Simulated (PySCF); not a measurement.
# VH6O3 (+2): ligand-field states, part 2 of 2

PySCF 2.14.0. Atoms count from 0. Earlier steps stand in the parts before.

## 5. Ligand-field states: state-averaged CASSCF (pyramidal angle at 105°)

Job settings and geometry (Å):

```
{"job": {"kind": "lf", "basis": {"metal": "x2c-TZVPall", "ligand": "x2c-SVPall"}, "nevpt": true, "reuse": true}, "charge": 2, "metal": "V", "open_shell": "d3"}
V      0.000000     0.000000     0.000000
O      1.902874     0.000000    -0.509874
H      2.458281     0.775000    -0.658694
H      2.458281    -0.775000    -0.658694
O     -0.951437     1.647937    -0.509874
H     -1.900310     1.741434    -0.658694
H     -0.557971     2.516434    -0.658694
O     -0.951437    -1.647937    -0.509874
H     -0.557971    -2.516434    -0.658694
H     -1.900310    -1.741434    -0.658694
```

Method: state-averaged CASSCF of the metal d shell, SC-NEVPT2 on the averaged canonical orbitals, state-interaction spin-orbit coupling.

The log of the run:

```text
basis functions 120, electrons 51, active (3e, 5o)
start from the orbitals of the previous structure
stage 1: DIIS on the effective Fock matrix, level shift 0.30
cycle   1  E = -1175.0627421617  dE = -1.175e+03  max|g| = 1.177e+00
cycle   2  E = -1175.6011874372  dE = -5.384e-01  max|g| = 2.684e-01
cycle   3  E = -1175.6436980611  dE = -4.251e-02  max|g| = 6.423e-02
cycle   4  E = -1175.6489808735  dE = -5.283e-03  max|g| = 3.247e-02
cycle   5  E = -1175.6499346443  dE = -9.538e-04  max|g| = 1.673e-02
cycle   6  E = -1175.6501272539  dE = -1.926e-04  max|g| = 8.397e-03
cycle   7  E = -1175.6501746669  dE = -4.741e-05  max|g| = 4.076e-03
cycle   8  E = -1175.6501868474  dE = -1.218e-05  max|g| = 1.829e-03
cycle   9  E = -1175.6501895471  dE = -2.700e-06  max|g| = 7.781e-04
cycle  10  E = -1175.6501900781  dE = -5.310e-07  max|g| = 3.233e-04
cycle  11  E = -1175.6501901962  dE = -1.181e-07  max|g| = 1.252e-04
cycle  12  E = -1175.6501902177  dE = -2.143e-08  max|g| = 5.816e-05
cycle  13  E = -1175.6501902220  dE = -4.379e-09  max|g| = 2.932e-05
cycle  14  E = -1175.6501902229  dE = -8.383e-10  max|g| = 1.448e-05
cycle  15  E = -1175.6501902231  dE = -1.785e-10  max|g| = 6.991e-06
converged average energy = -1175.6501902231

 mult deg   label        CASSCF/cm-1   NEVPT2/cm-1
   4   1   4A2                 0.0           0.0
   4   1   4A1              4083.7        4220.5
   4   2   4E               4028.2        4559.2
   4   2   4E               6378.9        6726.1
   4   1   4A2              9063.9        9261.7
   2   2   2E              15127.7       13631.0
   2   1   2A2             15214.8       13681.5
   4   1   4A2             15789.4       13769.1
   2   2   2E              16387.9       14644.5
   2   1   2A1             17602.0       16209.5
   2   2   2E              18130.8       16500.9
   2   1   2A1             18626.2       17218.2
   2   2   2E              19950.7       18166.0
   4   2   4E              20504.5       18483.1
   2   2   2E              21822.2       20011.7
   2   1   2A1             21975.5       20122.6
   2   1   2A2             21845.0       20339.6
   2   2   2E              23395.4       21030.7
   2   2   2E              22658.5       21167.6
   2   1   2A2             22809.4       21611.7
   2   1   2A2             24804.6       22949.8
   2   2   2E              26274.3       24319.9
   2   1   2A1             27199.2       24419.3
   2   2   2E              27220.2       25062.3
   2   2   2E              29102.6       27214.7
   2   1   2A2             35791.6       31597.0
   2   2   2E              36153.6       32035.2
   2   2   2E              37327.3       33260.8
   2   1   2A1             37717.8       33386.0
   2   1   2A2             37974.2       33913.0
   2   1   2A1             52888.4       45407.5
   2   2   2E              53696.2       46038.8
   2   2   2E              58480.9       50748.8

spin-orbit levels / cm-1
      0.00  x2  4A2 1.00
      4.19  x2  4A2 1.00
   4208.51  x2  4A1 0.95 4E 0.05
   4221.10  x2  4A1 0.96 4E 0.03
   4496.04  x2  4E 0.99
   4550.04  x2  4E 0.96 4A1 0.03
   4594.08  x2  4E 0.97
   4635.70  x2  4E 0.96 4A1 0.03
   6727.26  x2  4E 1.00
   6738.52  x2  4E 0.99
   6745.18  x2  4E 0.99
   6762.35  x2  4E 0.99
   9282.29  x2  4A2 1.00
   9287.30  x2  4A2 0.99
  13605.29  x2  2E 0.98
  13654.85  x2  2E 0.80 2A2 0.19
  13691.36  x2  2A2 0.80 2E 0.19
  13767.33  x2  4A2 0.98
  13774.66  x2  4A2 0.99
  14632.35  x2  2E 0.98
  14697.46  x2  2E 0.98
  16238.99  x2  2A1 0.98
  16501.71  x2  2E 0.99
  16520.90  x2  2E 0.99
  17229.27  x2  2A1 0.99
  18145.10  x2  2E 0.96 4E 0.04
  18201.09  x2  2E 0.95 4E 0.04
  18399.97  x2  4E 0.99
  18472.40  x2  4E 0.96 2E 0.04
  18527.85  x2  4E 0.95 2E 0.04
```

Wall time 4.7 s (1 thread of Intel Xeon 6975P-C, shared host); peak memory 0.3 GiB.

From this job:

```tsv
quantity	value
spin-orbit constant ζ	162 cm⁻¹
```

Powder susceptibility:

```tsv
T (K)	χT (cm³ K/mol)	μ(eff)
2	1.424	3.38
20	1.721	3.71
100	1.758	3.75
300	1.832	3.83
```

## 6. Ligand-field states: state-averaged CASSCF (pyramidal angle at 110°)

Job settings and geometry (Å):

```
{"job": {"kind": "lf", "basis": {"metal": "x2c-TZVPall", "ligand": "x2c-SVPall"}, "nevpt": true, "reuse": true}, "charge": 2, "metal": "V", "open_shell": "d3"}
V      0.000000     0.000000     0.000000
O      1.851194     0.000000    -0.673780
H      2.391518     0.775000    -0.870441
H      2.391518    -0.775000    -0.870441
O     -0.925597     1.603181    -0.673780
H     -1.866929     1.683615    -0.870441
H     -0.524589     2.458615    -0.870441
O     -0.925597    -1.603181    -0.673780
H     -0.524589    -2.458615    -0.870441
H     -1.866929    -1.683615    -0.870441
```

With the program's defaults for keys left out, this is: state-averaged CASSCF of the metal d shell, SC-NEVPT2 on the averaged canonical orbitals, state-interaction spin-orbit coupling.

The log of the run:

```text
basis functions 120, electrons 51, active (3e, 5o)
start from the orbitals of the previous structure
stage 1: DIIS on the effective Fock matrix, level shift 0.30
cycle   1  E = -1175.0484486583  dE = -1.175e+03  max|g| = 1.189e+00
cycle   2  E = -1175.5979669012  dE = -5.495e-01  max|g| = 2.640e-01
cycle   3  E = -1175.6409045187  dE = -4.294e-02  max|g| = 6.146e-02
cycle   4  E = -1175.6462086053  dE = -5.304e-03  max|g| = 3.152e-02
cycle   5  E = -1175.6471667320  dE = -9.581e-04  max|g| = 1.644e-02
cycle   6  E = -1175.6473615983  dE = -1.949e-04  max|g| = 8.288e-03
cycle   7  E = -1175.6474104896  dE = -4.889e-05  max|g| = 4.053e-03
cycle   8  E = -1175.6474232147  dE = -1.273e-05  max|g| = 1.812e-03
cycle   9  E = -1175.6474260902  dE = -2.876e-06  max|g| = 7.707e-04
cycle  10  E = -1175.6474266785  dE = -5.883e-07  max|g| = 3.191e-04
cycle  11  E = -1175.6474268154  dE = -1.369e-07  max|g| = 1.293e-04
cycle  12  E = -1175.6474268420  dE = -2.656e-08  max|g| = 6.162e-05
cycle  13  E = -1175.6474268475  dE = -5.495e-09  max|g| = 3.088e-05
cycle  14  E = -1175.6474268485  dE = -1.079e-09  max|g| = 1.516e-05
cycle  15  E = -1175.6474268488  dE = -2.142e-10  max|g| = 7.325e-06
converged average energy = -1175.6474268488

 mult deg   label        CASSCF/cm-1   NEVPT2/cm-1
   4   1   4A2                 0.0           0.0
   4   2   4E               4948.1        5309.3
   4   1   4A1              5206.5        5373.7
   4   2   4E               7892.5        8199.5
   4   1   4A2             10988.9       11261.2
   2   2   2E              15333.1       13663.8
   2   1   2A2             15608.5       14014.8
   2   2   2E              16702.7       14875.8
   4   1   4A2             17345.8       15317.0
   2   1   2A1             18627.2       17174.3
   2   2   2E              19001.5       17240.7
   2   1   2A1             19947.2       18527.1
   4   2   4E              21292.5       19196.9
   2   2   2E              21220.9       19478.3
   2   1   2A1             22271.2       20239.1
   2   1   2A2             22587.2       20980.4
   2   2   2E              22872.6       21037.0
   2   2   2E              24059.0       21974.6
   2   2   2E              24863.4       23030.4
   2   1   2A2             24938.5       23508.6
   2   1   2A2             26622.3       25019.8
   2   2   2E              27824.8       25871.2
   2   1   2A1             28547.4       25880.5
   2   2   2E              28321.7       26348.4
   2   2   2E              31265.5       29214.8
   2   1   2A2             36712.3       32447.0
   2   2   2E              37141.4       32921.9
   2   1   2A1             38287.6       33838.8
   2   2   2E              38765.0       34677.7
   2   1   2A2             39060.5       34939.3
   2   2   2E              55190.9       47490.0
   2   1   2A1             55000.6       47546.9
   2   2   2E              58860.7       51065.6

spin-orbit levels / cm-1
      0.00  x2  4A2 1.00
      2.57  x2  4A2 1.00
   5266.29  x2  4E 0.72 4A1 0.28
   5274.41  x2  4E 0.80 4A1 0.19
   5278.07  x2  4E 0.93 4A1 0.07
   5337.94  x2  4E 0.98
   5405.87  x2  4A1 0.81 4E 0.19
   5442.58  x2  4A1 0.64 4E 0.36
   8172.29  x2  4E 1.00
   8198.49  x2  4E 0.99
   8224.07  x2  4E 0.99
   8254.96  x2  4E 1.00
  11277.28  x2  4A2 1.00
  11280.30  x2  4A2 1.00
  13654.92  x2  2E 0.99
  13679.28  x2  2E 0.99
  14018.47  x2  2A2 0.99
  14874.28  x2  2E 0.98
  14890.96  x2  2E 0.96 4A2 0.03
  15325.39  x2  4A2 0.99
  15330.62  x2  4A2 0.96 2E 0.03
  17192.53  x2  2A1 0.84 2E 0.15
  17249.60  x2  2E 0.84 2A1 0.15
  17258.70  x2  2E 0.99
  18535.24  x2  2A1 1.00
  19114.24  x2  4E 0.99
  19161.19  x2  4E 0.96 2E 0.04
  19210.70  x2  4E 0.96 2E 0.04
  19278.16  x2  4E 0.99
  19478.22  x2  2E 0.95 4E 0.04
```

Run time: 4.8 s. Hardware: 1 thread of Intel Xeon 6975P-C, shared host; peak memory 0.3 GiB.

In short:

```tsv
quantity	value
spin-orbit constant ζ	164 cm⁻¹
```

Powder susceptibility:

```tsv
T (K)	χT (cm³ K/mol)	μ(eff)
2	1.588	3.56
20	1.748	3.74
100	1.776	3.77
300	1.838	3.83
```

## 7. The runs side by side

From the NEVPT2 states (cm⁻¹; the spread is that of the fitted one-electron ligand-field levels):

```tsv
step	setting	ground state	next state	orbital spread	Racah B	ζ	μ(eff), 300 K
2	as given	4A1''	4A2'' at 143	5399	734	160	3.58
3	pyramidal angle at 95	4A2	4A1 at 1440	5346	734	160	3.77
4	pyramidal angle at 100	4A2	4A1 at 2904	5307	734	161	3.81
5	pyramidal angle at 105	4A2	4A1 at 4220	5348	733	162	3.83
6	pyramidal angle at 110	4A2	4E at 5309	5678	735	164	3.83
```

## 8. Outcome

This closing draws on all 2 parts.

| quantity | value |
| --- | --- |
| spin-orbit constant ζ (step 2, state-averaged CASSCF) | 160 cm⁻¹ |
| ground multiplicity, μ(eff) at 300 K (step 2, 3 donors at 1.97 Å) | 4, 3.58 μB |
| ground multiplicity, μ(eff) at 300 K (step 3, 3 donors at 1.97 Å) | 4, 3.77 μB |
| ground multiplicity, μ(eff) at 300 K (step 4, 3 donors at 1.97 Å) | 4, 3.81 μB |
| ground multiplicity, μ(eff) at 300 K (step 5, 3 donors at 1.97 Å) | 4, 3.83 μB |
| ground multiplicity, μ(eff) at 300 K (step 6, 3 donors at 1.97 Å) | 4, 3.83 μB |

In step 2, χT goes from 0.04 at 2 K to 1.60 cm³ K/mol at 300 K, as higher levels fill or mix in. The spread of the ligand-field levels runs from 5307 cm⁻¹ (pyramidal angle at 100) to 5678 cm⁻¹ (pyramidal angle at 110); μ(eff) at 300 K: 3.58 to 3.83 μB.
